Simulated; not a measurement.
# SrHfO3 (perovskite): exact exchange against the cheap answer, part 3 of 3

Aim: see how the gap and pressure of SrHfO3 (perovskite) move with the amount and range of exact exchange, and what each run costs.

unnamed code; DFT at several levels, plane waves, PAW. The steps go on from the part before.

**4. HSE06**

input.yaml reads:

```yaml
crystal:
  lattice:
    - [4.0690007951, 0.0, 0.0]
    - [0.0, 4.0690007951, 0.0]
    - [0.0, 0.0, 4.0690007951]
  atoms:
    - { symbol: Sr, position: [0.0, 0.0, 0.0] }
    - { symbol: Hf, position: [0.5, 0.5, 0.5] }
    - { symbol: O, position: [0.0, 0.5, 0.5] }
    - { symbol: O, position: [0.5, 0.5, 0.0] }
    - { symbol: O, position: [0.5, 0.0, 0.5] }
basis:
  ecutwfc: 420
  ecutrho_ratio: 4
kpoints:
  mp_grid: { grid: [4, 4, 4] }
hamiltonian:
  xc: hse06
scf:
  occupations: { method: gaussian, width: 0.05 }
  n_extra_bands: 14
output:
  forces: true
  stress: true
  eigenvalues: true
  populations: true
  dos: { projected: true, de: 0.02 }
  write_density: true
  write_potential: true
  elf: true
  volumetric_format: npy
```

Run with:

```bash
> dft run input.yaml --threads 4 --pin off --max-ram 8192MiB --backend cpu --events-out ev --progress --plain --runs-dir out
```

Output:

```text
Warning: output.stress: scf.convergence.dr2_threshold = 1e-7 eV (the SCF's general default) is looser than the 5e-10 eV advised for a printed stress (1e-10 eV for each atom of the cell: 5). What an SCF threshold leaves in a stress goes as its square root, and in the free energy as the threshold itself, and one threshold admits the most on a small cell: of the crystals measured, under no hybrid functional and no lock of the moments, on runs that ended without the residual-converged pass, on stresses that held no estimate of that error, the worst erred by over 100 MPa in a component at 1e-7 eV an atom and by under 5 at 1e-10. Set scf.convergence.dr2_threshold to 5e-10 eV or tighter. The threshold is an SCF's pass mark: one that does not reach it within its budget of iterations ends unconverged, or closes short of it on a stop that the run arms, and scf.convergence.dr2_threshold's page says what that costs each kind of run
Warning: output.stress: scf.exx.energy_threshold = 1e-6 eV is looser than the 5e-8 eV advised for a stress under a hybrid functional (1e-8 eV for each atom of the cell: 5). Every SCF of the exchange loop can meet its threshold on dr2 while the loop round them stops early: no threshold on dr2 bounds what that leaves in the stress. Set scf.exx.energy_threshold to 5e-8 eV or tighter. The threshold is the loop's pass mark: a loop that does not reach it within its budget of cycles ends unconverged, and scf.exx.energy_threshold's page has the law
Warning: RAYON_NUM_THREADS=4 ignored (pool sized by the plan → 4); use --threads N
scf.n_extra_bands = 14 over 27 filled bands (N_el = 54.0): the run solves 41 bands
Engine: dft, aarch64-unknown-linux-gnu
Pseudopotentials: kind: paw
Pseudopotential: Sr, paw, valence charge 10, recommended cutoff 420 eV (normal), Sr.paw
Pseudopotential: Hf, paw, valence charge 26, recommended cutoff 420 eV (normal), Hf.paw
Pseudopotential: O, paw, valence charge 6, recommended cutoff 420 eV (normal), O.paw
Functional definition: HSE06
  parameter a = 0.25
  parameter omega = 0.11/bohr
  exchange = pbe_x - a*pbe_x_sr(omega) + a*exact_x_sr(omega)
  correlation = pbe_c
Crystal: 5 atoms, lattice volume = 67.370 Å³
Basis set: ecut = 420 eV, 1357 PW (Γ), exchange–correlation on 60×60×60 points (8 copies of the dense FFT grid, shifted against one another)
Bands: 41, of which v1, the nominal top of the filled ones, is band 27 counted from 1 (26 counted from 0)
Symmetry: 48 space group operations
Space group: Pm-3m (ITA 221), of the structure as read, at distance tolerance 4.1e-5 Å
k-points: 10 of 64
Non-local potential: Sr, projectors of the file, l = 0: 3, l = 1: 2, l = 2: 2
Non-local potential: Hf, projectors of the file, l = 0: 3, l = 1: 2, l = 2: 2, l = 3: 3
Non-local potential: O, projectors of the file, l = 0: 2, l = 1: 2, l = 2: 1
PAW form: soft (Blöchl's): semilocal exchange-correlation on the pseudo side does not see the compensation charge
PAW frozen core: Sr, regenerated for the run's functional, and the local potential with it (the file was generated under x = pbe(κ = 0.804, μ = 0.2195149727645171), c = pbe(β = 0.06672455060314922))
PAW frozen core: Hf, regenerated for the run's functional, and the local potential with it (the file was generated under x = pbe(κ = 0.804, μ = 0.2195149727645171), c = pbe(β = 0.06672455060314922))
PAW frozen core: O, regenerated for the run's functional, and the local potential with it (the file was generated under x = pbe(κ = 0.804, μ = 0.2195149727645171), c = pbe(β = 0.06672455060314922))
PAW one-centre angular grid: Sr, 110 points (default); XC on 64 Gauss nodes
PAW one-centre angular grid: Hf, 590 points (default); XC on 64 Gauss nodes
PAW one-centre angular grid: O, 110 points (default); XC on 96 Gauss nodes
Initial density: superposition of atomic densities (neutral atoms: chi_scale 0, normalization atom), corrected by the library's trained network
Initial wavefunctions: pseudopotential atomic-orbital guess
Functional: x = pbe(κ = 0.804, μ = 0.2195149727645171), c = pbe(β = 0.06672455060314922), warm-up for x = pbe(κ = 0.804, μ = 0.2195149727645171) + 0.25 (exact − pbe) at short range (hse, ω = 0.20786987370883472 Å⁻¹), c = pbe(β = 0.06672455060314922); HSE06 as pw.x's `hse` composes it (authors' and Libxc's form: `xc: wpbeh`)
SCF iter   1: F=—  HF=-20976.808939 eV  |F-HF|=—  |Δ(HF+E_count)|=         —  Δρ=1.80e-3  dr2=1.66e-3  ethr=1.77e-3  ⟨swp⟩=10.6  Hψ=1922  notcnv=0
preconditioner: auto → none  [insulator: Δε(μ)=3.853 eV  Ē_g=19.851 eV  σ=0.050 eV  W_gap=1.00  n_scr=18 (ndim 8)  ℏωp=32.0 eV  f_vac=0.014  D(μ)=0.00/eV (n_scr^D=0)]
SCF iter   2: F=-20976.808906 eV  HF=-20976.809451 eV  |F-HF|=5.44e-4  |Δ(HF+E_count)|=   5.11e-4  Δρ=1.09e-3  dr2=5.97e-4  ethr=3.07e-6  ⟨swp⟩=4.9  Hψ=1264  notcnv=0  defer=3
SCF 1 stopped early in 2 iterations: F = -20976.808906 eV  dr2 = 5.97e-4
Initial density: handed on by an earlier stage of this run
Initial wavefunctions: those handed on with the density
Functional: x = pbe(κ = 0.804, μ = 0.2195149727645171) + 0.25 (exact − pbe) at short range (hse, ω = 0.20786987370883472 Å⁻¹), c = pbe(β = 0.06672455060314922); HSE06 as pw.x's `hse` composes it (authors' and Libxc's form: `xc: wpbeh`)
Exchange kernel: α = 0.2500, screened, ω = 0.2079 Å⁻¹, Wigner–Seitz truncation, v(0) = 1036.2933 eV·Å³, q-mesh 4×4×4, nearest image of the exchange supercell L = 16.28 Å, pair-density grid 20×20×20, without the augmentation charges, whose exchange is taken in its separable form by FFT convolution over the k-point mesh (sized by the pseudopotential files, 30×30×30 at the most), smooth part of the exact exchange by density-matrix convolution
Frozen-core exchange: fock
SCF iter   1: F=—  HF=-20979.475922 eV  |F-HF|=—  |Δ(HF+E_count)|=         —  Δρ=9.61e-3  dr2=7.71e-2  ethr=1.11e-5  ⟨swp⟩=5.3  Hψ=1700  notcnv=0
preconditioner: auto → none  [insulator: Δε(μ)=5.601 eV  Ē_g=23.034 eV  σ=0.050 eV  W_gap=1.00  n_scr=18 (ndim 8)  ℏωp=32.0 eV  f_vac=0.015  D(μ)=0.00/eV (n_scr^D=0)]
SCF iter   2: F=—  HF=-20979.416966 eV  |F-HF|=—  |Δ(HF+E_count)|=   5.90e-2  Δρ=7.10e-3  dr2=2.11e-2  ethr=1.11e-5  ⟨swp⟩=4.2  Hψ=1318  notcnv=0
SCF iter   3: F=—  HF=-20979.412065 eV  |F-HF|=—  |Δ(HF+E_count)|=   4.90e-3  Δρ=1.94e-3  dr2=4.36e-3  ethr=1.11e-5  ⟨swp⟩=3.6  Hψ=1011  notcnv=0
SCF iter   4: F=—  HF=-20979.432082 eV  |F-HF|=—  |Δ(HF+E_count)|=   2.00e-2  Δρ=1.49e-3  dr2=1.12e-3  ethr=3.97e-6  ⟨swp⟩=4.2  Hψ=1034  notcnv=0
SCF iter   5: F=—  HF=-20979.431132 eV  |F-HF|=—  |Δ(HF+E_count)|=   9.50e-4  Δρ=6.37e-4  dr2=2.84e-4  ethr=1.95e-6  ⟨swp⟩=3.0  Hψ=751  notcnv=0
iter 6 solved again at ethr=1.58e-8 eV; its pass at ethr=3.99e-7 eV (dr2=8.52e-6 eV) is discarded
SCF iter   6: F=—  HF=-20979.430951 eV  |F-HF|=—  |Δ(HF+E_count)|=   1.82e-4  Δρ=1.81e-4  dr2=1.80e-5  ethr=1.58e-8  ⟨swp⟩=3.5  Hψ=1594  notcnv=0
SCF iter   7: F=-20979.430941 eV  HF=-20979.430938 eV  |F-HF|=2.94e-6  |Δ(HF+E_count)|=   1.26e-5  Δρ=3.16e-5  dr2=1.01e-5  ethr=1.51e-8  ⟨swp⟩=4.0  Hψ=887  notcnv=0
SCF 2 stopped early in 7 iterations: F = -20979.430941 eV  dr2 = 1.01e-5
hybrid outer 1: dexx = +2.062e-2 eV, tail = 9.60e-4 eV
Exchange kernel: α = 0.2500, screened, ω = 0.2079 Å⁻¹, Wigner–Seitz truncation, v(0) = 1036.2933 eV·Å³, q-mesh 4×4×4, nearest image of the exchange supercell L = 16.28 Å, pair-density grid 20×20×20, without the augmentation charges, whose exchange is taken in its separable form by FFT convolution over the k-point mesh (sized by the pseudopotential files, 30×30×30 at the most), smooth part of the exact exchange by density-matrix convolution
Frozen-core exchange: fock
SCF iter   1: F=—  HF=-20979.430504 eV  |F-HF|=—  |Δ(HF+E_count)|=         —  Δρ=1.97e-4  dr2=1.63e-5  ethr=8.88e-6  ⟨swp⟩=3.3  Hψ=833  notcnv=0
preconditioner: auto → none  [insulator: Δε(μ)=5.429 eV  Ē_g=22.859 eV  σ=0.050 eV  W_gap=1.00  n_scr=18 (ndim 8)  ℏωp=32.0 eV  f_vac=0.016  D(μ)=0.00/eV (n_scr^D=0)]
SCF iter   2: F=—  HF=-20979.430503 eV  |F-HF|=—  |Δ(HF+E_count)|=   1.63e-6  Δρ=3.23e-5  dr2=2.41e-7  ethr=2.57e-8  ⟨swp⟩=4.0  Hψ=930  notcnv=0
SCF iter   3: F=—  HF=-20979.430503 eV  |F-HF|=—  |Δ(HF+E_count)|=   7.82e-7  Δρ=1.60e-5  dr2=8.40e-8  ethr=3.24e-10  ⟨swp⟩=4.2  Hψ=1202  notcnv=0
SCF iter   4: F=-20979.430503 eV  HF=-20979.430503 eV  |F-HF|=3.82e-9  |Δ(HF+E_count)|=   1.94e-8  Δρ=3.10e-6  dr2=2.61e-9  ethr=1.49e-10  ⟨swp⟩=3.2  Hψ=803  notcnv=0
SCF 3 converged in 4 iterations: F = -20979.430503 eV  dr2 = 2.61e-9
  Residual-converged pass: ⟨swp⟩=3.0  Hψ=870  notcnv=0  max |occ|·‖R‖ = 2.4e-6 eV (tolerance 2.4e-6 eV)  dr2=2.61e-9  dr2_onsite=5.02e-9  max |Δocc| = 0.0e0
hybrid outer 2: dexx = +1.440e-6 eV, tail = 2.84e-7 eV, Δε = 5.64e-3 eV (about 3.61e-4 eV left of the loop's levels)
Exchange kernel: α = 0.2500, screened, ω = 0.2079 Å⁻¹, Wigner–Seitz truncation, v(0) = 1036.2933 eV·Å³, q-mesh 4×4×4, nearest image of the exchange supercell L = 16.28 Å, pair-density grid 20×20×20, without the augmentation charges, whose exchange is taken in its separable form by FFT convolution over the k-point mesh (sized by the pseudopotential files, 30×30×30 at the most), smooth part of the exact exchange by density-matrix convolution
Frozen-core exchange: fock
SCF iter   1: F=—  HF=-20979.430504 eV  |F-HF|=—  |Δ(HF+E_count)|=         —  Δρ=5.48e-6  dr2=3.63e-9  ethr=2.63e-9  ⟨swp⟩=5.8  Hψ=949  notcnv=0
preconditioner: auto → none  [insulator: Δε(μ)=5.432 eV  Ē_g=22.859 eV  σ=0.050 eV  W_gap=1.00  n_scr=18 (ndim 8)  ℏωp=32.0 eV  f_vac=0.016  D(μ)=0.00/eV (n_scr^D=0)]
SCF iter   2: F=-20979.430504 eV  HF=-20979.430504 eV  |F-HF|=2.24e-9  |Δ(HF+E_count)|=   5.74e-9  Δρ=1.68e-6  dr2=5.97e-10  ethr=6.56e-12  ⟨swp⟩=4.1  Hψ=973  notcnv=0
SCF 4 converged in 2 iterations: F = -20979.430504 eV  dr2 = 5.97e-10
  Residual-converged pass: ⟨swp⟩=1.9  Hψ=657  notcnv=0  max |occ|·‖R‖ = 2.3e-6 eV (tolerance 2.4e-6 eV)  dr2=5.99e-10  dr2_onsite=2.64e-9  max |Δocc| = 0.0e0
hybrid outer 3: dexx = +9.929e-10 eV, tail = 6.71e-9 eV, Δε = 1.45e-4 eV (about 6.61e-5 eV left of the loop's levels), ΔF = 7.57e-29 eV/Å (tail inf)
hybrid SCF converged: 3 outer / 13 inner (+2 warm-up), last move |dexx| = 9.93e-10 eV, tail = 6.71e-9 eV
Stability not checked: this state was not tested for a lower state beside it, because the functional holds exact exchange (a hybrid, or Hartree-Fock), whose exchange loop this test does not read (fock_operator; see scf.lower_state_search)
Free energy (F): -20979.430504 eV
Frozen-core exchange: fock
Harris-Foulkes:  -20979.430504 eV  (|F-HF|=2.24e-9)
Internal energy: -20979.430504 eV  (E = F + TS)
E sigma→0 (E₀):  -20979.430504 eV
Fermi energy:    13.135797 eV
--- Per-component energies (eV) ---
  E_band       = -216.293061
  E_kinetic    = 1198.687601
  E_local      = -8150.186061  (includes V_loc(G=0)·N_el)
  E_nonlocal   = -914.766728
  E_hartree    = 3600.268914
  E_xc         = -554.960940
  E_vxc        = -566.814549  (∫ρ·V_xc dr)
  E_exx        = -197.881566  (= α·E_x^exact, valence–valence)
  E_paw        = -10032.810348  (= ΣΔE_a)
  E_vpaw       = 1412.006247  (= ΣTr[D̂ρ^β])
  E_aug_tail   = 0.007396  (compensation charges beyond the density's cutoff)
  E_ewald      = -5928.488800
  E_core_change = 0.700027  (= ΣΔE_core)
  E_smearing   = -0.000000  (= −TS)
  E_closure    = -0.000000  (closes the sum)
  Σ components = -20979.430504   (vs F -20979.430504, Δ=0.00e0)
--- Forces (eV/Å), atoms counted from 1 ---
  atom   1  Sr    -0.00000000    -0.00000000     0.00000000
  atom   2  Hf     0.00000000     0.00000000     0.00000000
  atom   3  O      0.00000000    -0.00000000    -0.00000000
  atom   4  O      0.00000000     0.00000000     0.00000000
  atom   5  O      0.00000000    -0.00000000     0.00000000
  max |Σ_I F_I| component: 1.28e-28 eV/Å
--- Stress (GPa, compression-positive) ---
        6.921196      -0.000000       0.000000
        0.000000       6.921196       0.000000
        0.000000       0.000000       6.921196
  P = ⅓ Tr σ = 6.9212 GPa (69.212 kbar)
--- Band table (eV; the first three rows and the last of 10) ---
  k-point 0: bands = ["-51.6438", "-24.6774", "-19.1982", "-19.1982", "-19.1982", "-8.2542", "-7.5333", "-7.5333", "-5.3910", "-5.3910", "-5.3910", "-1.4405", "-1.4405", "-1.4405", "-1.3901", "-1.3901", "-1.3901", "-1.3780", "8.2199", "8.2199", "8.2199", "9.3170", "9.3170", "9.3170", "10.1829", "10.1829", "10.1829", "15.8518", "15.8518", "15.8518", "16.9000", "17.0910", "17.0910", "21.0115", "21.0115", "21.0115", "21.6326", "21.6326", "26.8918", "27.8420", "27.8420"]
  k-point 1: bands = ["-51.6432", "-24.6720", "-19.3169", "-19.1931", "-19.1931", "-8.2588", "-7.5189", "-7.1215", "-5.3769", "-5.3769", "-5.1883", "-1.4387", "-1.4387", "-1.3911", "-1.3881", "-1.3850", "-1.3850", "-1.3785", "7.2637", "8.1352", "8.1352", "8.7304", "8.7852", "8.7852", "8.9530", "10.0384", "10.0384", "16.1332", "17.2690", "17.2690", "17.8457", "17.9695", "18.2638", "20.3029", "21.2014", "21.2014", "21.6445", "23.0977", "25.8707", "27.5004", "28.0528"]
  k-point 2: bands = ["-51.6426", "-24.6666", "-19.4303", "-19.1880", "-19.1880", "-8.3685", "-7.5045", "-6.5225", "-5.3628", "-5.3628", "-5.0068", "-1.4374", "-1.4374", "-1.3922", "-1.3793", "-1.3793", "-1.3790", "-1.3037", "5.8544", "8.0466", "8.1611", "8.1611", "8.2058", "8.2058", "8.6331", "9.9607", "9.9607", "16.5041", "18.7958", "18.9029", "19.0709", "19.0709", "19.5607", "20.4917", "20.8652", "20.8652", "21.6499", "22.7227", "24.3583", "26.4217", "29.2436"]
  k-point 9: bands = ["-51.6403", "-24.6408", "-19.4159", "-19.4159", "-19.4159", "-6.5008", "-6.5008", "-6.5008", "-5.5834", "-5.5834", "-5.5834", "-1.3803", "-1.3708", "-1.3708", "-1.3708", "-1.2831", "-1.2831", "-1.2831", "5.5300", "6.0400", "6.0400", "6.5927", "6.5927", "6.5927", "10.4198", "10.4198", "10.4198", "18.4489", "18.4489", "18.4489", "20.8800", "20.9714", "20.9714", "20.9714", "21.1949", "21.1949", "25.3632", "25.3632", "25.3632", "27.3773", "27.3773"]
--- Löwdin populations: 5 sites ---
  site symbol       q [e]
     0     Sr      8.2245
     1     Hf     24.7408
     2      O      6.9071
     3      O      6.9071
     4      O      6.9071
  spilling = 0.005804 (of n_electrons = 54.000000)
```

Wall time 14 s (4 threads of Arm Neoverse V2, shared host); peak memory 1.1 GiB.

This gives: volume 13.474 Å³/atom, pressure 6.92 GPa, gap on the mesh 5.43 eV.

The density of states, summed over windows 1 eV wide (valence-band top at zero):

```tsv
from	to	total	O 2p	Hf 5d
-7	-6	0.00	0.00	0.00
-6	-5	0.00	0.00	0.00
-5	-4	1.71	1.25	0.30
-4	-3	3.56	2.67	0.65
-3	-2	5.38	4.41	0.64
-2	-1	2.75	2.50	0.09
-1	0	4.60	4.39	0.04
0	1	0.00	0.00	0.00
1	2	0.00	0.00	0.00
2	3	0.00	0.00	0.00
3	4	0.00	0.00	0.00
4	5	0.00	0.00	0.00
5	6	0.06	0.00	0.06
6	7	0.74	0.05	0.58
7	8	2.97	0.27	1.49
8	9	4.57	0.39	1.22
```

The projection uses the shells of the potentials' files: it has no valence p orbitals on Sr, nor d on Sr, so such weight is missing from the shares.

Density in a lattice plane of the grid's cell (edges 4.07 and 4.07 Å, at 0.500 of the third edge), which holds Hf and O.

Ten even steps from '0' (0.03 e/Å³) to '9' (31.42 e/Å³):
```
000000000011211000000000
000000000001110000000000
000000000000000000000000
000000000000000000000000
000000000000000000000000
000000000000000000000000
000000000012221000000000
110000000134543100000001
211000001257875210000011
221000001368986310000012
211000001257875210000011
110000000134543100000001
000000000012221000000000
000000000000000000000000
000000000000000000000000
000000000000000000000000
000000000000000000000000
000000000001110000000000
000000000011211000000000
000000000012221000000000
```
Columns run along the first of these edges and rows up along the second, over one cell in 24 and 20 even steps from the bottom left corner. Atoms in the plane (fractional): Hf at (0.50, 0.50), O at (0.00, 0.50), O at (0.50, 0.00).

ELF in the same plane.

Ten even steps from ' ' (0.01) to '@' (0.85):
```
        ..==**%%@@@@%%**++**%%@@@@%%**==..      
        ..::++##@@@@@@@@%%@@@@@@@@##++::..      
....      ..--++##%%@@@@@@@@@@%%##++--..      ..
==--::..    ..::--==++******++==--::..    ..::--
##**++==::..    ....::::::::::....    ..::==++**
%%%%%%##==::    ..::====++====::..    ::==##%%%%
@@@@@@%%**--....--**##%%@@%%##**--....--**%%@@@@
%%%%@@@@##==..::**%%@@@@@@@@@@%%**::..==##@@@@%%
++**%%@@%%++::--##@@@@@@@@@@@@@@##--::++%%@@%%**
--++%%@@%%++::==%%@@@@@@@@@@@@@@%%==::++%%@@%%++
++**%%@@%%++::--##@@@@@@@@@@@@@@##--::++%%@@%%**
%%%%@@@@##==..::**%%@@@@@@@@@@%%**::..==##@@@@%%
@@@@@@%%**--....--**##%%@@%%##**--....--**%%@@@@
%%%%%%##==::    ..::====++====::..    ::==##%%%%
##**++==::..    ....::::::::::....    ..::==++**
==--::..    ..::--==++******++==--::..    ..::--
....      ..--++##%%@@@@@@@@@@%%##++--..      ..
        ..::++##@@@@@@@@%%@@@@@@@@##++::..      
        ..==**%%@@@@%%**++**%%@@@@%%**==..      
        ::==##%%@@@@##==--==##@@@@%%##==::      
```
Columns run along the first of these edges and rows up along the second, over one cell in 24 and 20 even steps from the bottom left corner. Atoms in the plane (fractional): Hf at (0.50, 0.50), O at (0.00, 0.50), O at (0.50, 0.00).

Both are smooth fields of the valence electrons: close to the nuclei they are not physical.

Maxima of ELF outside the ion cores: 0.84 in the shell around O, 0.6 Å from O.

**5. The sweep**

This closing draws on all 3 parts.

| level | exact exchange | gap on the mesh (eV) | change of gap (eV) | pressure (GPa) | wall time | CPU time |
| --- | --- | --- | --- | --- | --- | --- |
| PBE | 0.00 | 3.88 | 0 | 10.8 | 0.8 s | 2.6 s |
| PBE0 form (fraction 1/ε∞) | 0.23 | 5.97 | +2.09 | 7.3 | 24 s | 76 s |
| HSE06 | 0.25 | 5.43 | +1.55 | 6.9 | 14 s | 44 s |

Changes count from PBE. Times are on 4 threads of Arm Neoverse V2, shared host; the hybrid runs also made densities of states.

Against 3.88 eV at PBE, the runs with exact exchange give 5.43 (HSE06) to 5.97 eV (PBE0 form (fraction 1/ε∞)). The pressure spans 6.9 to 10.8 GPa, negative where a level wants a smaller cell on this coarse mesh, whose own error is in all of them. The median run with exact exchange took 23 times the CPU time of the cheap one. Gaps are over this coarse mesh alone, and total energies of different levels can't be compared. Spin–orbit coupling is left out, though the cell holds Hf; in elements this heavy it can shift levels and gaps by tenths of an eV. The program warned that the SCF threshold is loose for the stress of this hybrid run.
